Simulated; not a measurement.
**An Al vacancy in spinel ZnAl2O4, 55 atoms, charge −3**

Aim: the barrier for an atom's jump, from a relaxed start and a climbing-image band; single points by other levels frame it (PBEsol and HSE06).

All numbers are computed with an electronic-structure code (PAW, plane waves).

### 1 The system as built

55 atoms (8 Zn, 15 Al, 32 O); a = 8.091 Å, b = 8.091 Å, c = 8.091 Å, α = 90.00°, β = 90.00°, γ = 90.00°. All atoms were shaken off their sites by about 0.02 Å along each axis; atoms next to an added one may be pushed further to make room. Defect site 1: (0.500, 0.500, 0.500).

Steps to follow: (2) PBEsol relaxation at the single k point (¼, ¼, ¼), on 1 × NVIDIA GB200 with 8 threads of Arm Neoverse-V2; (3) HSE06 single point at the single k point (¼, ¼, ¼), on 1 × NVIDIA GB200 with 8 threads of Arm Neoverse-V2; (4) PBEsol band at the single k point (¼, ¼, ¼), on 1 × NVIDIA GB200 with 8 threads of Arm Neoverse-V2; (5) HSE06 single point at the single k point (¼, ¼, ¼), on 1 × NVIDIA GB200 with 8 threads of Arm Neoverse-V2.

### 2 Relaxation of the positions (PBEsol)

Contents of in.yaml:

```yaml
crystal:
  lattice:
    - [8.090807, 0.000000, 0.000000]
    - [0.000000, 8.090807, 0.000000]
    - [0.000000, 0.000000, 8.090807]
  atoms:
    - { symbol: Zn, position: [0.876622, 0.376977, 0.377667] }
    - { symbol: Zn, position: [0.377888, 0.875433, 0.376182] }
    - { symbol: Zn, position: [0.376119, 0.377192, 0.876336] }
    - { symbol: Zn, position: [0.121979, 0.122284, 0.124796] }
    - { symbol: Zn, position: [0.874507, 0.875778, 0.874664] }
    - { symbol: Zn, position: [0.620077, 0.624779, 0.130114] }
    - { symbol: Zn, position: [0.621948, 0.121425, 0.621921] }
    - { symbol: Zn, position: [0.119225, 0.622091, 0.623681] }
    - { symbol: Al, position: [0.498735, 0.996992, 0.997695] }
    - { symbol: Al, position: [0.752613, 0.252032, 0.000730] }
    - { symbol: Al, position: [0.747422, 0.997661, 0.249836] }
    - { symbol: Al, position: [0.002612, 0.500407, 0.997622] }
    - { symbol: Al, position: [0.247620, 0.749281, 0.998064] }
    - { symbol: Al, position: [0.001041, 0.997714, 0.502075] }
    - { symbol: Al, position: [0.253542, 0.250681, 0.499477] }
    - { symbol: Al, position: [0.251227, 0.498647, 0.249592] }
    - { symbol: Al, position: [0.502014, 0.248530, 0.251262] }
    - { symbol: Al, position: [0.749136, 0.747453, 0.499643] }
    - { symbol: Al, position: [0.248394, 0.997530, 0.753144] }
    - { symbol: Al, position: [0.751046, 0.500253, 0.749553] }
    - { symbol: Al, position: [0.998599, 0.745886, 0.252730] }
    - { symbol: Al, position: [0.002139, 0.250577, 0.750764] }
    - { symbol: Al, position: [0.503044, 0.750824, 0.752510] }
    - { symbol: O, position: [0.512907, 0.015411, 0.235974] }
    - { symbol: O, position: [0.734534, 0.236367, 0.237819] }
    - { symbol: O, position: [0.517764, 0.231067, 0.012025] }
    - { symbol: O, position: [0.734432, 0.017041, 0.014705] }
    - { symbol: O, position: [0.010069, 0.517115, 0.234977] }
    - { symbol: O, position: [0.236261, 0.740032, 0.235413] }
    - { symbol: O, position: [0.013264, 0.733484, 0.015620] }
    - { symbol: O, position: [0.233294, 0.512982, 0.013413] }
    - { symbol: O, position: [0.013761, 0.012831, 0.734605] }
    - { symbol: O, position: [0.232838, 0.238613, 0.739413] }
    - { symbol: O, position: [0.011466, 0.235748, 0.515481] }
    - { symbol: O, position: [0.231084, 0.013879, 0.513999] }
    - { symbol: O, position: [0.268764, 0.265410, 0.264716] }
    - { symbol: O, position: [0.481170, 0.489449, 0.262336] }
    - { symbol: O, position: [0.485021, 0.262448, 0.485147] }
    - { symbol: O, position: [0.264026, 0.486196, 0.485386] }
    - { symbol: O, position: [0.516048, 0.517560, 0.738142] }
    - { symbol: O, position: [0.734700, 0.737230, 0.735197] }
    - { symbol: O, position: [0.509727, 0.733607, 0.516063] }
    - { symbol: O, position: [0.738029, 0.514639, 0.514434] }
    - { symbol: O, position: [0.762913, 0.762805, 0.264452] }
    - { symbol: O, position: [0.985654, 0.985191, 0.265563] }
    - { symbol: O, position: [0.983610, 0.764430, 0.485711] }
    - { symbol: O, position: [0.764052, 0.987199, 0.489458] }
    - { symbol: O, position: [0.759444, 0.261954, 0.762182] }
    - { symbol: O, position: [0.987344, 0.485289, 0.762560] }
    - { symbol: O, position: [0.985030, 0.266697, 0.988412] }
    - { symbol: O, position: [0.761334, 0.488016, 0.987119] }
    - { symbol: O, position: [0.260498, 0.763222, 0.761210] }
    - { symbol: O, position: [0.493513, 0.984761, 0.765137] }
    - { symbol: O, position: [0.487606, 0.763305, 0.981993] }
    - { symbol: O, position: [0.261458, 0.984012, 0.986224] }
  symmetry: { detect: false }
kpoints:
  mp_grid: { grid: [1, 1, 1], shift: [0.25, 0.25, 0.25] }
hamiltonian:
  xc: pbesol
total_charge: -3
scf:
  occupations: { method: fermi_dirac, width: 0.01 }
relax:
  f_tol: 0.03
  max_steps: 80
  escape_saddle: false
  adjacent_minimum: "off"
output:
  forces: true
  eigenvalues: true
  populations: true
  charged_corrections: { epsilon: 8.5 }
```

Run with:

```sh
> dft run in.yaml --threads 8 --pin off --max-ram 118750MiB --runs-dir r --events-out ev --progress --plain --backend cuda --devices 0, --max-vram 170GiB
```

From the report of the run (the log itself wasn't saved):

```csv
item,value
plane waves,10395
k points,1
bands,223
electrons,336
SCF iterations of the last step,6
free energy (eV),-52097.1661
E at zero smearing (eV),-52097.1661
Fermi energy (eV),9.836
largest force (eV/Å),0.007 on atom 2
monopole term (eV),2.673
```

Run time: 3.4 s. Hardware: 1 × NVIDIA GB200 with 8 threads of Arm Neoverse-V2, shared host; peak host memory 1.7 GiB.

Recorded steps of the relaxation:

```csv
accepted step,energy change (eV),largest force component (eV/Å),SCF cycles
1,0.000,2.868,8
2,-2.394,1.872,6
3,-3.213,0.299,7
4,-3.279,0.033,6
5,-3.281,0.005,6
```

Largest shifts, less the median shift:

```csv
atom,shift (Å),dx,dy,dz
O42,0.262,0.088,0.243,0.046
O39,0.250,-0.235,-0.066,-0.053
O37,0.233,-0.028,-0.092,-0.212
O38,0.233,-0.059,-0.219,-0.051
O43,0.219,0.204,0.051,0.059
O40,0.217,0.037,0.027,0.212
Al23,0.096,-0.033,-0.060,-0.067
O36,0.090,-0.073,-0.043,-0.031
```

Distances from the vacant site:

```
atom  before (Å)  after (Å)  own shift (Å)
 O43       1.933      2.147          0.222
 O42       1.896      2.149          0.266
 O37       1.931      2.150          0.232
 O40       1.936      2.153          0.218
 O38       1.930      2.153          0.230
 O39       1.916      2.156          0.247
Al18       2.841      2.787          0.055
Al20       2.864      2.790          0.076
```

Top filled level 7.618 eV, lowest empty level 12.047 eV: 4.43 eV apart at the single k point (¼, ¼, ¼). This point lies off Γ, so the spacing can exceed the gap by much.

### 3 Single point with HSE06

Contents of in.yaml:

```yaml
crystal:
  lattice:
    - [8.090807, 0.000000, 0.000000]
    - [0.000000, 8.090807, 0.000000]
    - [0.000000, 0.000000, 8.090807]
  atoms:
    - { symbol: Zn, position: [0.874895, 0.378024, 0.378508] }
    - { symbol: Zn, position: [0.377674, 0.875239, 0.378506] }
    - { symbol: Zn, position: [0.377676, 0.378025, 0.875727] }
    - { symbol: Zn, position: [0.124269, 0.124617, 0.125099] }
    - { symbol: Zn, position: [0.874606, 0.874959, 0.875441] }
    - { symbol: Zn, position: [0.621205, 0.621554, 0.124823] }
    - { symbol: Zn, position: [0.621202, 0.124336, 0.622035] }
    - { symbol: Zn, position: [0.123986, 0.621554, 0.622035] }
    - { symbol: Al, position: [0.499441, 0.999789, 0.000273] }
    - { symbol: Al, position: [0.748318, 0.250913, 0.000273] }
    - { symbol: Al, position: [0.748319, 0.999792, 0.251394] }
    - { symbol: Al, position: [0.999438, 0.499792, 0.000270] }
    - { symbol: Al, position: [0.250562, 0.748668, 0.000271] }
    - { symbol: Al, position: [0.999439, 0.999788, 0.500274] }
    - { symbol: Al, position: [0.255482, 0.255832, 0.500489] }
    - { symbol: Al, position: [0.255481, 0.500005, 0.256315] }
    - { symbol: Al, position: [0.499657, 0.255834, 0.256316] }
    - { symbol: Al, position: [0.743397, 0.743747, 0.500055] }
    - { symbol: Al, position: [0.250561, 0.999789, 0.749150] }
    - { symbol: Al, position: [0.743396, 0.499571, 0.744225] }
    - { symbol: Al, position: [0.999438, 0.748670, 0.251391] }
    - { symbol: Al, position: [0.999440, 0.250910, 0.749152] }
    - { symbol: Al, position: [0.499224, 0.743747, 0.744230] }
    - { symbol: O, position: [0.514802, 0.011576, 0.231859] }
    - { symbol: O, position: [0.737952, 0.235564, 0.236045] }
    - { symbol: O, position: [0.514801, 0.231374, 0.012057] }
    - { symbol: O, position: [0.738146, 0.014125, 0.014607] }
    - { symbol: O, position: [0.011225, 0.515150, 0.231856] }
    - { symbol: O, position: [0.235212, 0.738303, 0.236044] }
    - { symbol: O, position: [0.013774, 0.738498, 0.014605] }
    - { symbol: O, position: [0.231023, 0.515150, 0.012056] }
    - { symbol: O, position: [0.013774, 0.014122, 0.738979] }
    - { symbol: O, position: [0.235212, 0.235561, 0.738785] }
    - { symbol: O, position: [0.011224, 0.231372, 0.515633] }
    - { symbol: O, position: [0.231025, 0.011572, 0.515633] }
    - { symbol: O, position: [0.260055, 0.260400, 0.260887] }
    - { symbol: O, position: [0.477985, 0.478338, 0.236107] }
    - { symbol: O, position: [0.477990, 0.235640, 0.478823] }
    - { symbol: O, position: [0.235277, 0.478337, 0.478820] }
    - { symbol: O, position: [0.520892, 0.521242, 0.764436] }
    - { symbol: O, position: [0.738826, 0.739171, 0.739656] }
    - { symbol: O, position: [0.520891, 0.763951, 0.521724] }
    - { symbol: O, position: [0.763591, 0.521239, 0.521718] }
    - { symbol: O, position: [0.763666, 0.764017, 0.261758] }
    - { symbol: O, position: [0.985105, 0.985455, 0.261567] }
    - { symbol: O, position: [0.987653, 0.768203, 0.484910] }
    - { symbol: O, position: [0.767854, 0.988003, 0.484912] }
    - { symbol: O, position: [0.763667, 0.261277, 0.764499] }
    - { symbol: O, position: [0.987653, 0.484428, 0.768683] }
    - { symbol: O, position: [0.985105, 0.261085, 0.985938] }
    - { symbol: O, position: [0.767854, 0.484430, 0.988488] }
    - { symbol: O, position: [0.260927, 0.764015, 0.764498] }
    - { symbol: O, position: [0.484080, 0.988002, 0.768687] }
    - { symbol: O, position: [0.484080, 0.768205, 0.988489] }
    - { symbol: O, position: [0.260734, 0.985455, 0.985936] }
  symmetry: { detect: false }
kpoints:
  mp_grid: { grid: [1, 1, 1], shift: [0.25, 0.25, 0.25] }
hamiltonian:
  xc: hse06
total_charge: -3
scf:
  occupations: { method: fermi_dirac, width: 0.01 }
output:
  forces: true
  eigenvalues: true
  populations: true
  charged_corrections: { epsilon: 8.5 }
  eigenstates: { kpoints: [[0.25, 0.25, 0.25]], e_range: [-6.0, 6.0], localisation: true }
```

Run with:

```sh
> dft run in.yaml --threads 8 --pin off --max-ram 118750MiB --runs-dir r --events-out ev --progress --plain --backend cuda --devices 0, --max-vram 170GiB
```

Only the run's report was kept, not its log:

```
                   item             value
            plane waves             10395
               k points                 1
                  bands               223
              electrons               336
         SCF iterations                17
   outer exchange loops                 2
       free energy (eV)       -52809.3689
E at zero smearing (eV)       -52809.3689
      Fermi energy (eV)             9.626
   largest force (eV/Å)  0.239 on atom 37
     monopole term (eV)             2.673
```

Wall time 7.3 s (1 × NVIDIA GB200 with 8 threads of Arm Neoverse-V2, shared host); peak host memory 2.4 GiB.

Top filled level 6.415 eV, lowest empty level 12.831 eV: 6.42 eV apart at the single k point (¼, ¼, ¼). This point lies off Γ, so the spacing can exceed the gap by much.

The states next to the gap (eigenstates.tsv), from the top filled level:

```
level (eV)  spin  filling  atoms sharing it  main element  its share  largest atom
     -0.55  both     2.00              12.7             O       0.89    O37 (0.11)
     -0.11  both     2.00               9.0             O       0.90    O39 (0.21)
     -0.11  both     2.00               9.0             O       0.90    O37 (0.16)
      0.00  both     2.00               7.5             O       0.91    O37 (0.20)
      0.00  both     2.00               7.5             O       0.91    O42 (0.24)
      6.42  both     0.00              44.3             O       0.59             –
```

The largest force by HSE06 is 0.24 eV/Å, on O37: the geometry is not this level's minimum.

[end of part 1 of 2]
